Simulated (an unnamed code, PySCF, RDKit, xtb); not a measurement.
# GeSi2HF: from the formula to a structure, part 2 of 2

Task: start from the formula GeSi2HF, draw up candidate structures, narrow them down in stages, and characterise the one that lies lowest at 298.15 K.

xtb, the unnamed code and PySCF; isolated molecules. The steps go on from the part before.

### 12 Putting it together

Energies in kcal/mol from c921a; G adds the thermal terms to the CCSD(T)/def2-TZVP energy.

| label | SMILES | spin | r2SCAN-D4/def2-SVP, relaxed | HF/def2-TZVP | MP2/def2-TZVP | CCSD(T)/def2-TZVP | G | share at equilibrium | T1 |
| --- | --- | --- | --- | --- | --- | --- | --- | --- | --- |
| c921a | [F][Si]1[SiH][Ge]1 ‡ | singlet | 0.0 | 0.0 | 0.0 | 0.0 | 0.0 | 99.9 % | 0.016 |
| c783ar | [F][Si]12[H][Ge]1[Si]2 ‡ | singlet | 6.0 | 9.2 | 4.3 | 4.3 | 4.3 | 0.1 % | 0.016 |
| c071a | [F][SiH]1[Si][Ge]1 ‡ | singlet | 13.1 | 11.7 | 8.1 | 8.3 | 7.6 | < 0.1 % | 0.017 |

‡ marks the bonded skeleton alone, with all bonds drawn single: no Lewis structure was assigned that passes a check against the bond lengths.

Lowest found: c921a, `[F][Si]1[SiH][Ge]1` ‡, a singlet of point group Cs. Bond lengths: F1–Si3 1.625 Å, Ge2–Si3 2.345 Å, Ge2–Si4 2.413 Å, Si3–Si4 2.127 Å, Si4–H5 1.499 Å. Angles: F1–Si3–Ge2 149.9°, F1–Si3–Si4 145.0°, Ge2–Si3–Si4 65.1°, Si3–Ge2–Si4 53.1°, Ge2–Si4–Si3 61.8°, Ge2–Si4–H5 143.2°, Si3–Si4–H5 155.0°.

```xyz
5

F    -0.4055   -3.1212   -1.8847
Ge   -2.8872   -3.9281    0.9303
Si   -1.6335   -3.0106   -0.8269
Si   -3.2417   -1.7965   -0.1444
H    -4.1175   -0.5800   -0.1375
```

‡ marks the bonded skeleton alone, with all bonds drawn single: no Lewis structure was assigned that passes a check against the bond lengths.

### 13 Density, orbitals and dipole (PBE0/def2-TZVPD)

The input, input.yaml:

```yaml
crystal:
  periodic: [false, false, false]
  atoms:
    - {symbol: F, position_ang: [-0.405513, -3.121194, -1.884680]}
    - {symbol: Ge, position_ang: [-2.887174, -3.928090, 0.930273]}
    - {symbol: Si, position_ang: [-1.633491, -3.010587, -0.826921]}
    - {symbol: Si, position_ang: [-3.241659, -1.796481, -0.144373]}
    - {symbol: H, position_ang: [-4.117541, -0.579998, -0.137472]}
basis:
  gaussian:
    orbitals: def2-TZVPD
hamiltonian:
  xc: {name: PBE0}
output: {forces: true, orbitals: {seedname: orbitals}}
```

Started as:

```bash
$ dft run input.yaml --threads 2 --pin off --max-ram 4350MiB --events-out events.jsonl --progress --plain --runs-dir runs
```

Standard output, shortened:

```text
Warning: RAYON_NUM_THREADS=2 ignored (pool sized by the plan → 2); use --threads N
Functional definition: PBE0
  name "PBE0"
[...]
1266 factors; their error is unknown
[...]
mean field -74991.85532800 eV, -2755.8998519989 hartree, gradient 2.8e-5 eV, S^2 0.000000; 0 other end points of the search recorded, 0 dependent functions left out
[...]
reference -74991.85536355 eV, -2755.8998533054 hartree; 35, 35 occupied and 154, 154 virtual orbitals, 1266 factors
[...]
Atom 0 at    -0.405513    -3.121194    -1.884680 Å, force    -0.644335     0.070369     0.546899 eV/Å
Atom 1 at    -2.887174    -3.928090     0.930273 Å, force     0.019168     0.068946    -0.062979 eV/Å
Atom 2 at    -1.633491    -3.010587    -0.826921 Å, force     0.496296     0.011365    -0.464332 eV/Å
Atom 3 at    -3.241659    -1.796481    -0.144373 Å, force     0.050059    -0.077928     0.005190 eV/Å
Atom 4 at    -4.117541    -0.579998    -0.137472 Å, force     0.078812    -0.072752    -0.024777 eV/Å
Dipole moment:    -0.222456     0.171865     0.091836 e Å
```

Run time: 5.7 s. Hardware: 2 threads of Intel Xeon Platinum 8375C at 2.90GHz (Ice Lake), shared host; peak memory 0.57 GiB.

### 14 Frequencies after a tight-binding relaxation (GFN2-xTB)

The input, start.xyz:

```xyz
5
c921a
F     -0.405513    -3.121194    -1.884680
Ge    -2.887174    -3.928090     0.930273
Si    -1.633491    -3.010587    -0.826921
Si    -3.241659    -1.796481    -0.144373
H     -4.117541    -0.579998    -0.137472
```

Started as:

```bash
$ xtb start.xyz --gfn 2 --ohess tight
```

Standard output, shortened:

```text
[...]
         ::                     SUMMARY                     ::
         :::::::::::::::::::::::::::::::::::::::::::::::::::::
         :: total energy             -10.588324887224 Eh    ::
         :: gradient norm              0.000226544316 Eh/a0 ::
         :: HOMO-LUMO gap              1.669496956091 eV    ::
         ::.................................................::
         :: SCC energy               -10.624840438881 Eh    ::
         :: -> isotropic ES            0.015910565835 Eh    ::
         :: -> anisotropic ES         -0.000938198622 Eh    ::
         :: -> anisotropic XC         -0.007574701773 Eh    ::
         :: -> dispersion             -0.004375018821 Eh    ::
         :: repulsion energy           0.036515551657 Eh    ::
         :: add. restraining           0.000000000000 Eh    ::
         :: total charge              -0.000000000000 e     ::
         :::::::::::::::::::::::::::::::::::::::::::::::::::::
[...]
          | TOTAL ENERGY              -10.588324887214 Eh   |
          | TOTAL ENTHALPY            -10.570250517669 Eh   |
          | TOTAL FREE ENERGY         -10.609353978285 Eh   |
          | GRADIENT NORM               0.000226368435 Eh/α |
[...]
```

### 15 Electronic excitations (TD-B3LYP/def2-SVPD)

An in-house driver calls PySCF's response routines at TD-B3LYP/def2-SVPD; it has no typed input.

Standard output:

```text
coarse grid: 28016 points
cycle   1  E = -2755.9438703843  dE = -2.482e-01  |g| = 5.749e-01  |ddm| = 2.779e+00
cycle   2  E = -2755.8102436260  dE =  1.336e-01  |g| = 1.055e+00  |ddm| = 1.219e+00
cycle   3  E = -2755.9913859929  dE = -1.811e-01  |g| = 1.317e-01  |ddm| = 7.771e-01
cycle   4  E = -2755.9948005496  dE = -3.415e-03  |g| = 3.232e-02  |ddm| = 1.924e-01
cycle   5  E = -2755.9949592554  dE = -1.587e-04  |g| = 2.531e-02  |ddm| = 9.029e-02
cycle   6  E = -2755.9952280729  dE = -2.688e-04  |g| = 2.229e-03  |ddm| = 4.233e-02
cycle   7  E = -2755.9952287790  dE = -7.061e-07  |g| = 1.758e-03  |ddm| = 6.789e-03
final grid: 53872 points
cycle   8  E = -2755.9952243116  dE =  5.500e-06  |g| = 3.894e-03  |ddm| = 9.803e-03
cycle   9  E = -2755.9951979486  dE =  2.636e-05  |g| = 8.603e-03  |ddm| = 2.182e-02
cycle  10  E = -2755.9952313283  dE = -3.338e-05  |g| = 2.394e-04  |ddm| = 1.476e-02
cycle  11  E = -2755.9952313524  dE = -2.414e-08  |g| = 6.032e-05  |ddm| = 4.681e-04
cycle  12  E = -2755.9952313537  dE = -1.262e-09  |g| = 8.170e-06  |ddm| = 9.185e-05
cycle  13  E = -2755.9952313537  dE = -1.364e-12  |g| = 5.589e-06  |ddm| = 1.188e-05
converged SCF energy = -2755.9952313537

Static polarisability (au): isotropic 99.510, principal 70.745 106.239 121.547

Singlet excitations
state   eV       nm        f      main configurations
  1   2.6858    461.6   0.00208   H->L 0.98
  2   3.0711    403.7   0.00033   H->L+1 0.96
  3   3.3449    370.7   0.00121   H->L+2 0.98
  4   3.6820    336.7   0.01708   H-1->L+1 0.98
  5   3.8717    320.2   0.02457   H-1->L 0.77
  6   4.0811    303.8   0.00913   H->L+3 0.92
  7   4.0950    302.8   0.00001   H-2->L 0.98
  8   4.3001    288.3   0.00401   H-1->L+2 0.63, H-2->L+1 0.30

Triplet excitations (Tamm-Dancoff, eV): 2.1203 2.5333 2.6839
```

The roots found:

| excited state | energy (eV) | strength |
| --- | --- | --- |
| 1 | 2.686 | 0.0021 |
| 2 | 3.071 | 0.0003 |
| 3 | 3.345 | 0.0012 |
| 4 | 3.682 | 0.0171 |
| 5 | 3.872 | 0.0246 |
| 6 | 4.081 | 0.0091 |
| 7 | 4.095 | 0.0000 |
| 8 | 4.300 | 0.0040 |

### 16 NMR shieldings (GIAO PBE0/pcSseg-1)

An in-house driver calls PySCF's response routines at GIAO PBE0/pcSseg-1; it has no typed input.

Standard output:

```text
coarse grid: 28016 points
cycle   1  E = -2755.5096605151  dE = -3.103e-01  |g| = 9.185e-01  |ddm| = 2.737e+00
cycle   2  E = -2755.3923735589  dE =  1.173e-01  |g| = 1.191e+00  |ddm| = 1.379e+00
cycle   3  E = -2755.5662762767  dE = -1.739e-01  |g| = 2.595e-01  |ddm| = 1.143e+00
cycle   4  E = -2755.5789907938  dE = -1.271e-02  |g| = 4.945e-02  |ddm| = 3.290e-01
cycle   5  E = -2755.5793240930  dE = -3.333e-04  |g| = 2.454e-02  |ddm| = 9.991e-02
cycle   6  E = -2755.5795719569  dE = -2.479e-04  |g| = 4.593e-03  |ddm| = 4.762e-02
cycle   7  E = -2755.5795773232  dE = -5.366e-06  |g| = 2.242e-03  |ddm| = 1.023e-02
final grid: 53872 points
cycle   8  E = -2755.5795906921  dE =  5.327e-06  |g| = 4.317e-03  |ddm| = 1.200e-02
cycle   9  E = -2755.5795705662  dE =  2.013e-05  |g| = 8.454e-03  |ddm| = 2.354e-02
cycle  10  E = -2755.5795982355  dE = -2.767e-05  |g| = 4.054e-04  |ddm| = 1.528e-02
cycle  11  E = -2755.5795982937  dE = -5.823e-08  |g| = 8.965e-05  |ddm| = 7.416e-04
cycle  12  E = -2755.5795982966  dE = -2.879e-09  |g| = 1.510e-05  |ddm| = 1.516e-04
cycle  13  E = -2755.5795982966  dE = -4.684e-11  |g| = 6.866e-06  |ddm| = 2.293e-05
converged SCF energy = -2755.5795982966

GIAO shielding tensors (ppm)
atom      isotropic    diamagn.    paramagn.     s11        s22        s33       span
  0 F      292.795     472.910    -180.115     32.853    284.831    560.700    527.847
  1 Ge      55.571    2761.019   -2705.447  -1965.046    451.036   1680.724   3645.770
  2 Si     135.132     877.409    -742.277      8.067    118.686    278.643    270.575
  3 Si     121.693     880.591    -758.898   -281.925    100.785    546.220    828.144
  4 H       22.275      28.204      -5.929     16.801     24.959     25.065      8.263
```

Isotropic shieldings (absolute, not shifts):

| atoms | shielding (ppm) |
| --- | --- |
| F1 | 292.8 |
| Ge2 | 55.6 |
| Si3 | 135.1 |
| Si4 | 121.7 |
| H5 | 22.27 |

### 17 The cation at the same geometry (PBE0/def2-TZVPD)

The input, input.yaml:

```yaml
crystal:
  periodic: [false, false, false]
  atoms:
    - symbol: F
      position_ang: [-0.405513, -3.121194, -1.884680]
    - symbol: Ge
      position_ang: [-2.887174, -3.928090, 0.930273]
    - symbol: Si
      position_ang: [-1.633491, -3.010587, -0.826921]
    - symbol: Si
      position_ang: [-3.241659, -1.796481, -0.144373]
    - symbol: H
      position_ang: [-4.117541, -0.579998, -0.137472]
basis:
  gaussian:
    orbitals: def2-TZVPD
total_charge: 1
magnetization:
  spin_polarized: true
  initial_magnetization: 1
hamiltonian:
  xc: pbe0
```

Started as:

```bash
$ dft run input.yaml --threads 2 --pin off --max-ram 4350MiB --events-out events.jsonl --progress --plain --runs-dir runs
```

Standard output, shortened:

```text
Warning: RAYON_NUM_THREADS=2 ignored (pool sized by the plan → 2); use --threads N
[... 2 set-up lines as earlier in the session ...]
[...]
1266 factors; their error is unknown
[...]
mean field -74983.80908514 eV, -2755.6041580274 hartree, gradient 2.6e-5 eV, S^2 0.758045; 2 other end points of the search recorded, 0 dependent functions left out
reference -74983.80911809 eV, -2755.6041592384 hartree; 35, 34 occupied and 154, 155 virtual orbitals, 1266 factors
Total energy: -74983.80911809 eV, -2755.6041592384 hartree
```

It took 11 s on 2 threads of Intel Xeon Platinum 8375C at 2.90GHz (Ice Lake), shared host; peak memory 0.76 GiB.

Difference from the parent: 8.05 eV.

### 18 The anion at the same geometry (PBE0/def2-TZVPD)

The input, input.yaml:

```yaml
crystal:
  periodic: [false, false, false]
  atoms:
    - {symbol: F, position_ang: [-0.405513, -3.121194, -1.884680]}
    - {symbol: Ge, position_ang: [-2.887174, -3.928090, 0.930273]}
    - {symbol: Si, position_ang: [-1.633491, -3.010587, -0.826921]}
    - {symbol: Si, position_ang: [-3.241659, -1.796481, -0.144373]}
    - {symbol: H, position_ang: [-4.117541, -0.579998, -0.137472]}
basis:
  gaussian:
    orbitals: def2-TZVPD
total_charge: -1
magnetization:
  spin_polarized: true
  initial_magnetization: 1
hamiltonian:
  xc: pbe0
scf:
  lower_state_search: off
```

Started as:

```bash
$ dft run input.yaml --threads 2 --pin off --max-ram 4350MiB --events-out events.jsonl --progress --plain --runs-dir runs
```

Standard output, shortened:

```text
Warning: RAYON_NUM_THREADS=2 ignored (pool sized by the plan → 2); use --threads N
[... 2 set-up lines as earlier in the session ...]
[...]
1266 factors; their error is unknown
[...]
mean field -74992.47523201 eV, -2755.9226330509 hartree, gradient 1.2e-6 eV, S^2 0.787993; 0 other end points of the search recorded, 0 dependent functions left out
reference -74992.47526789 eV, -2755.9226343696 hartree; 36, 35 occupied and 153, 154 virtual orbitals, 1266 factors
Total energy: -74992.47526789 eV, -2755.9226343696 hartree
Checks for a lower state left out: stability, starts, cluster_reference, orbital_swaps, neighbouring_geometries, increment
```

Wall time 6.3 s (2 threads of Intel Xeon Platinum 8375C at 2.90GHz (Ice Lake), shared host); peak memory 0.67 GiB.

Parent less the species with the added electron: 0.62 eV.

### 19 The triplet at the same geometry (PBE0/def2-TZVPD)

Edit input.yaml of step 18 so:

```diff
@@ -9,11 +9,4 @@
 basis:
-  gaussian:
-    orbitals: def2-TZVPD
-total_charge: -1
-magnetization:
-  spin_polarized: true
-  initial_magnetization: 1
-hamiltonian:
-  xc: pbe0
-scf:
-  lower_state_search: off
+  gaussian: {orbitals: def2-TZVPD}
+hamiltonian: {xc: pbe0}
+magnetization: {spin_polarized: true, initial_magnetization: 2}
```

Started as:

```bash
$ dft run input.yaml --threads 2 --pin off --max-ram 4350MiB --events-out events.jsonl --progress --plain --runs-dir runs
```

Standard output, shortened:

```text
Warning: RAYON_NUM_THREADS=2 ignored (pool sized by the plan → 2); use --threads N
[... 2 set-up lines as earlier in the session ...]
[...]
1266 factors; their error is unknown
[...]
mean field -74989.83778182 eV, -2755.8257085443 hartree, gradient 2.1e-5 eV, S^2 2.041940; 6 other end points of the search recorded, 0 dependent functions left out
reference -74989.83781947 eV, -2755.8257099279 hartree; 36, 34 occupied and 153, 155 virtual orbitals, 1266 factors
Total energy: -74989.83781947 eV, -2755.8257099279 hartree
```

It took 18 s on 2 threads of Intel Xeon Platinum 8375C at 2.90GHz (Ice Lake), shared host; peak memory 0.79 GiB.

It lies 2.02 eV above the singlet.

### 20 Stability of the closed-shell solution (PBE0/def2-SVP)

The input, calc.py:

```python
# F[Si]1=[Ge]=[SiH]1
from pyscf import gto, dft

system = gto.M(
    atom=[
    ('F', (-0.405513, -3.121194, -1.884680)),
    ('Ge', (-2.887174, -3.928090, 0.930273)),
    ('Si', (-1.633491, -3.010587, -0.826921)),
    ('Si', (-3.241659, -1.796481, -0.144373)),
    ('H', (-4.117541, -0.579998, -0.137472)),
],
    charge=0,
    basis='def2-svp',
    max_memory=3100,
    verbose=3,
)

mf = dft.RKS(system)
mf.xc = 'pbe0'
mf = mf.density_fit(auxbasis='def2-universal-jkfit')
mf.max_cycle = 100
mf.grids.level = 3
mf.kernel()
if not mf.converged:
    mf = mf.newton().run(mf.mo_coeff, mf.mo_occ)

energy = mf.e_tot
print('Final energy', energy)
mo_i, mo_e, stable_i, stable_e = mf.stability(internal=True, external=True, return_status=True)
print('stable: internal', stable_i, 'external', stable_e)
```

Started as:

```bash
$ OMP_NUM_THREADS=2 python calc.py
```

Standard output:

```text
converged SCF energy = -2755.30618299877
Final energy -2755.306182998772
<class 'pyscf.df.df_jk.DFRKS'> wavefunction is stable in the internal stability analysis
<class 'pyscf.df.df_jk.DFRKS'> wavefunction is stable in the real -> complex stability analysis
<class 'pyscf.df.df_jk.DFRKS'> wavefunction is stable in the RHF/RKS -> UHF/UKS stability analysis
stable: internal True external True
```

### 21 Outcome

The summary covers parts 1 to 2.

| quantity | value |
| --- | --- |
| lowest structure found | [F][Si]1[SiH][Ge]1 ‡, singlet, Cs |
| next finalist | [F][Si]12[H][Ge]1[Si]2 ‡, singlet, 4.3 kcal/mol higher in G |
| share at equilibrium, among the finalists | 99.9 % |
| funnel | 27 starts, 18 minima at GFN2-xTB, 19 screening runs, 2 rescued, 4 relaxed, 3 ranked |
| harmonic wavenumbers, lowest and highest (r2SCAN-D4/def2-SVP) | 158 and 2173 cm⁻¹ |
| rotational constants, same geometry | 0.1493, 0.0622, 0.0439 cm⁻¹ |
| dipole moment (PBE0/def2-TZVPD) | 1.42 D |
| HOMO energy (PBE0/def2-TZVPD) | -6.17 eV |
| LUMO energy (PBE0/def2-TZVPD) | -2.20 eV |
| HOMO–LUMO gap (PBE0/def2-TZVPD) | 3.97 eV |
| lowest excitation (TD-B3LYP/def2-SVPD) | 2.69 eV (f = 0.002) |
| strongest of the states computed, same level | 3.87 eV (f = 0.025) |
| lowest triplet excitation, same level, Tamm-Dancoff | 2.12 eV |
| vertical ionisation energy | 8.05 eV |
| vertical electron affinity | 0.62 eV |
| vertical triplet less singlet | +2.02 eV |

What this shows: `[F][Si]1[SiH][Ge]1` ‡ comes out lowest. The margin of 4.3 kcal/mol over the next finalist is beyond the usual error of the last level; it says nothing of structures that weren't ranked. r2SCAN-D4/def2-SVP, relaxed, HF/def2-TZVP and MP2/def2-TZVP already put its bonding pattern lowest among the structures in one piece. One minimum inside the window was never screened. Lowest found is not proven lowest: the search is finite, and each finalist counts with one conformer.

‡ marks the bonded skeleton alone, with all bonds drawn single: no Lewis structure was assigned that passes a check against the bond lengths.
